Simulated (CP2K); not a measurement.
# GFN2-xTB run of C2H6In (SMILES C[In]C)

What is the vertical ionisation energy of C2H6In at GFN2-xTB? 

The results are computed with CP2K 2026.2.

3 further runs of the same task are left out: 3 set aside as unsound or not needed.

**1. The molecule**

C2H6In: 9 atoms, total charge 0, spin state doublet. SMILES: `C[In]C`. The coordinates come from a PBE0-D4/def2-TZVP relaxation.

Bond lengths: C1–In2 2.198 Å, In2–C3 2.198 Å, C1–H4 1.093 Å, C1–H5 1.089 Å, C1–H6 1.093 Å, C3–H7 1.093 Å, C3–H8 1.089 Å, C3–H9 1.093 Å. Some angles: C1–In2–C3 117.7°, In2–C1–H4 108.5°, In2–C1–H5 112.1°, In2–C1–H6 108.5°, In2–C3–H7 108.5°, In2–C3–H8 112.1°, In2–C3–H9 108.5°, H4–C1–H5 109.5°, H4–C1–H6 108.7°, H5–C1–H6 109.5°.

**2. The energy at GFN2-xTB**

The input, mol.inp:

```
&FORCE_EVAL
  METHOD QUICKSTEP
  &DFT
    CHARGE 0
    MULTIPLICITY 2
    UKS T
    &QS
      METHOD XTB
      EPS_DEFAULT 1.0E-10
      &XTB
        GFN_TYPE TBLITE
        &TBLITE
          METHOD GFN2
        &END TBLITE
        CHECK_ATOMIC_CHARGES F
      &END XTB
    &END QS
    &POISSON
      PERIODIC NONE
      POISSON_SOLVER ANALYTIC
    &END POISSON
    &SCF
      SCF_GUESS ATOMIC
      EPS_SCF 1.0E-06
      MAX_SCF 150
      ADDED_MOS 4
      &DIAGONALIZATION
        ALGORITHM STANDARD
      &END DIAGONALIZATION
      &MIXING
        METHOD DIRECT_P_MIXING
        ALPHA 0.4
      &END MIXING
      &SMEAR ON
        METHOD FERMI_DIRAC
        ELECTRONIC_TEMPERATURE [K] 300
        FIXED_MAGNETIC_MOMENT 1.0
      &END SMEAR
    &END SCF
    &PRINT
      &MOMENTS
        PERIODIC F
        REFERENCE COM
        MAX_MOMENT 1
      &END MOMENTS
      &MO ON
        ENERGIES T
        OCCUPATION_NUMBERS T
        NDIGITS 6
        &EACH
          QS_SCF 0
        &END EACH
        ADD_LAST NUMERIC
      &END MO
      &HIRSHFELD OFF
      &END HIRSHFELD
    &END PRINT
  &END DFT
  &SUBSYS
    &CELL
      ABC [angstrom] 12.6 15.3 12.1
      PERIODIC NONE
    &END CELL
    &COORD
      C      0.456290     1.815870     0.183390
      In     0.277560     0.050300    -1.113490
      C     -0.450470    -1.814830    -0.206650
      H     -0.527030     2.036110     0.607180
      H      0.821920     2.686500    -0.358540
      H      1.143860     1.578810     0.999510
      H     -1.445190    -1.633350     0.208840
      H     -0.500920    -2.628420    -0.928380
      H      0.223960    -2.091000     0.608130
    &END COORD
    &TOPOLOGY
      &CENTER_COORDINATES
      &END CENTER_COORDINATES
    &END TOPOLOGY
  &END SUBSYS
&END FORCE_EVAL

&GLOBAL
  PROJECT mol
  RUN_TYPE ENERGY
  PRINT_LEVEL MEDIUM
&END GLOBAL
```

Run with:

```bash
$ OMP_NUM_THREADS=1 cp2k.psmp mol.inp > mol.out
```

The log of the run:

```text
CP2K| version string:                                       CP2K version 2026.2
[...]
 GLOBAL| Method name                                                        CP2K
[...]
 GLOBAL| Run type                                                         ENERGY
[...]
                             - Atoms:                                          9
[...]
                             - Spherical basis functions:                     23
[...]
 Number of electrons:                                                          9
[...]
  *** SCF run converged in    13 steps ***
[...]
  Fermi energy:                                                -0.25641191669417
[...]
 TB_DIPOLE| Moment [Debye]          0.20722677       0.03755414      -0.83134585
 TB_DIPOLE| Derivative [a.u.]       0.00000000       0.00000000       0.00000000
[...]
 ENERGY| Total FORCE_EVAL ( QS ) energy [hartree]             -8.477161964546328
[...]
```

Wall time 0.3 s (1 thread of Arm Neoverse V2, shared host).

**3. The singlet cation, same level**

The input, qs.inp:

```
&GLOBAL
   PROJECT qs
   RUN_TYPE ENERGY
   PRINT_LEVEL MEDIUM
&END GLOBAL

&FORCE_EVAL
   METHOD QS
   &DFT
      CHARGE 1
      &QS
         METHOD XTB
         EPS_DEFAULT 1.0E-10
         &XTB
            GFN_TYPE TBLITE
            &TBLITE
               METHOD GFN2
            &END TBLITE
            CHECK_ATOMIC_CHARGES F
         &END XTB
      &END QS
      &POISSON
         PERIODIC NONE
         POISSON_SOLVER ANALYTIC
      &END POISSON
      &SCF
         SCF_GUESS ATOMIC
         EPS_SCF 1.0E-06
         MAX_SCF 150
         ADDED_MOS 4
         &DIAGONALIZATION
            ALGORITHM STANDARD
         &END DIAGONALIZATION
         &MIXING
            METHOD DIRECT_P_MIXING
            ALPHA 0.4
         &END MIXING
         &SMEAR ON
            METHOD FERMI_DIRAC
            ELECTRONIC_TEMPERATURE [K] 300
         &END SMEAR
      &END SCF
      &PRINT
         &MOMENTS
            PERIODIC F
            REFERENCE COM
            MAX_MOMENT 1
         &END MOMENTS
         &MO ON
            ENERGIES T
            OCCUPATION_NUMBERS T
            NDIGITS 6
            &EACH
               QS_SCF 0
            &END EACH
            ADD_LAST NUMERIC
         &END MO
         &HIRSHFELD OFF
         &END HIRSHFELD
      &END PRINT
   &END DFT
   ! atoms, cell and kinds
   &SUBSYS
      &CELL
         ABC 12.6 15.3 12.1
         PERIODIC NONE
      &END CELL
      &COORD
         C      0.456290     1.815870     0.183390
         In     0.277560     0.050300    -1.113490
         C     -0.450470    -1.814830    -0.206650
         H     -0.527030     2.036110     0.607180
         H      0.821920     2.686500    -0.358540
         H      1.143860     1.578810     0.999510
         H     -1.445190    -1.633350     0.208840
         H     -0.500920    -2.628420    -0.928380
         H      0.223960    -2.091000     0.608130
      &END COORD
      &TOPOLOGY
         &CENTER_COORDINATES
         &END CENTER_COORDINATES
      &END TOPOLOGY
   &END SUBSYS
&END FORCE_EVAL
```

Run with:

```bash
$ OMP_NUM_THREADS=1 cp2k.psmp qs.inp > qs.out
```

The log of the run:

```text
CP2K| version string:                                       CP2K version 2026.2
[...]
 GLOBAL| Method name                                                        CP2K
[...]
 GLOBAL| Run type                                                         ENERGY
[...]
                             - Atoms:                                          9
[...]
                             - Spherical basis functions:                     23
[...]
 Number of electrons:                                                         16
[...]
  *** SCF run converged in    14 steps ***
[...]
  Fermi energy:                                                -0.55293766487929
[...]
 TB_DIPOLE| Moment [Debye]         -0.49322834      -0.08938866       1.97866941
 TB_DIPOLE| Derivative [a.u.]       0.00000000       0.00000000       0.00000000
[...]
 ENERGY| Total FORCE_EVAL ( QS ) energy [hartree]             -8.066121949180141
[...]
```

Wall time 0.24 s (1 thread of Arm Neoverse V2, shared host).

**4. Summary of results**

Level: GFN2-xTB.

| quantity | value |
| --- | --- |
| doublet C2H6In: total energy | -8.47716 Eh |
| doublet C2H6In: dipole moment (from atomic charges alone) | 0.86 D |
| doublet C2H6In: HOMO energy (highest over α and β) | -8.19 eV |
| doublet C2H6In: LUMO energy (lowest over α and β) | -7.82 eV |
| doublet C2H6In: dispersion energy | -9.39 kJ/mol |
| singlet cation: total energy | -8.06612 Eh |
| singlet cation: HOMO energy | -15.89 eV |
| singlet cation: LUMO energy | -14.21 eV |
| singlet cation: HOMO–LUMO gap | 1.69 eV |
| singlet cation: dispersion energy | -7.55 kJ/mol |
| vertical ionisation energy (to the singlet cation) | 11.185 eV |

**Reading.** Removing an electron at fixed nuclei costs 11.18 eV (1079 kJ/mol). Only the singlet of the ionised species was computed; a triplet could lie lower. No empirical shift is applied, and without it xTB methods put this difference several eV too high. The dipole (doublet C2H6In) comes from point charges on the atoms alone, without atomic dipoles, so it is partial.
